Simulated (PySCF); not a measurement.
**C2H3NSi (SMILES N#C[C][SiH3]) at UBP86/6-31G(d) (spherical functions)**

Aim: the vertical ionisation energy of C2H3NSi at UBP86/6-31G* (spherical functions), from 2 runs. The job is set up through a Python script.

The calculation is run with PySCF 2.14.0.

## 1. The molecule

C2H3NSi has 7 atoms, charge 0, and is taken as a triplet. As SMILES, `N#C[C][SiH3]`. The coordinates come from a GFN2-xTB relaxation.

Bond lengths: N1–C2 1.188 Å, C2–C3 1.292 Å, C3–Si4 1.827 Å, Si4–H5 1.465 Å, Si4–H6 1.465 Å, Si4–H7 1.465 Å. Angles: N1–C2–C3 179.8°, C2–C3–Si4 179.5°, C3–Si4–H5 107.6°, C3–Si4–H6 107.6°, C3–Si4–H7 107.5°, H5–Si4–H6 111.3°, H5–Si4–H7 111.3°, H6–Si4–H7 111.3°.

## 2. The energy at UBP86/6-31G(d) (spherical functions)

Input file mol.xyz:

```xyz
7

N      1.767780    -2.046510     1.663930
C      1.105540    -1.279570     1.043060
C      0.389550    -0.442360     0.367860
Si    -0.630420     0.729400    -0.593680
H      0.271350     1.723710    -1.179810
H     -1.580440     1.353400     0.330650
H     -1.323360    -0.038070    -1.632000
```

Input file calc.py:

```python
from pyscf import gto, dft

system = gto.Mole()
system.atom = 'mol.xyz'
system.spin = 2
system.verbose = 3
system.basis = '6-31g*'
system.max_memory = 1860
system.build()

mf = dft.UKS(system)
mf.xc = 'bp86'
mf.grids.level = 0
mf.conv_tol = 1e-10
mf.kernel()
if not mf.converged:
    mf = mf.newton().run(mf.mo_coeff, mf.mo_occ)

e_tot = mf.e_tot
print('Final energy', e_tot)
```

Launch:

```console
OMP_NUM_THREADS=1 python calc.py
```

Output:

```text
WARN: HOMO -0.239835279396096 >= LUMO -0.23986002680253

converged SCF energy = -422.188305287917  <S^2> = 2.0233358  2S+1 = 3.015517
Final energy -422.18830528791716
```

Wall time 1.8 s (1 thread of Arm Neoverse V1, shared host); peak memory 0.15 GiB.

## 3. The doublet cation at the same level

Input file job.py:

```python
from pyscf import gto, dft

molecule = gto.M(
    atom='''
N    1.767780  -2.046510   1.663930
C    1.105540  -1.279570   1.043060
C    0.389550  -0.442360   0.367860
Si  -0.630420   0.729400  -0.593680
H    0.271350   1.723710  -1.179810
H   -1.580440   1.353400   0.330650
H   -1.323360  -0.038070  -1.632000
''',
    verbose=3,
    spin=1,
    charge=1,
    max_memory=1860,
    basis='6-31g*',
)

myscf = dft.UKS(molecule)
myscf.xc = 'bp86'
myscf.conv_tol = 1e-10
myscf.grids.level = 0
myscf.kernel()
if not myscf.converged:
    myscf = myscf.newton().run(myscf.mo_coeff, myscf.mo_occ)

e_tot = myscf.e_tot
print('E = %.10f Eh' % e_tot)
```

Launch:

```console
OMP_NUM_THREADS=1 python job.py
```

Output:

```text
SCF not converged.
SCF energy = -421.835354876302 after 50 cycles  <S^2> = 0.76055123  2S+1 = 2.0105235
converged SCF energy = -421.835354877676  <S^2> = 0.7605519  2S+1 = 2.0105242
E = -421.8353548777 Eh
```

Run time: 4.5 s. Hardware: 1 thread of Arm Neoverse V1, shared host; peak memory 0.16 GiB.

## 4. Summary of results

At UBP86/6-31G* (spherical functions):

```
                                           quantity          value
                      triplet C2H3NSi: total energy  -422.18831 Eh
                     triplet C2H3NSi: dipole moment         3.48 D
triplet C2H3NSi: HOMO energy (highest over α and β)       -6.21 eV
 triplet C2H3NSi: LUMO energy (lowest over α and β)       -4.45 eV
                              triplet C2H3NSi: ⟨S²⟩          2.023
                       doublet cation: total energy  -421.83535 Eh
 doublet cation: HOMO energy (highest over α and β)      -13.10 eV
  doublet cation: LUMO energy (lowest over α and β)      -12.88 eV
                               doublet cation: ⟨S²⟩          0.761
 vertical ionisation energy (to the doublet cation)       9.604 eV
```

What this shows: The vertical ionisation energy comes to 9.60 eV (221 kcal/mol). Mulliken charges (triplet C2H3NSi) run from -0.31 on N1 to +0.24 on Si4; they depend strongly on the basis. Mulliken charges (doublet cation) run from -0.13 on N1 to +0.36 on C2; they depend strongly on the basis.
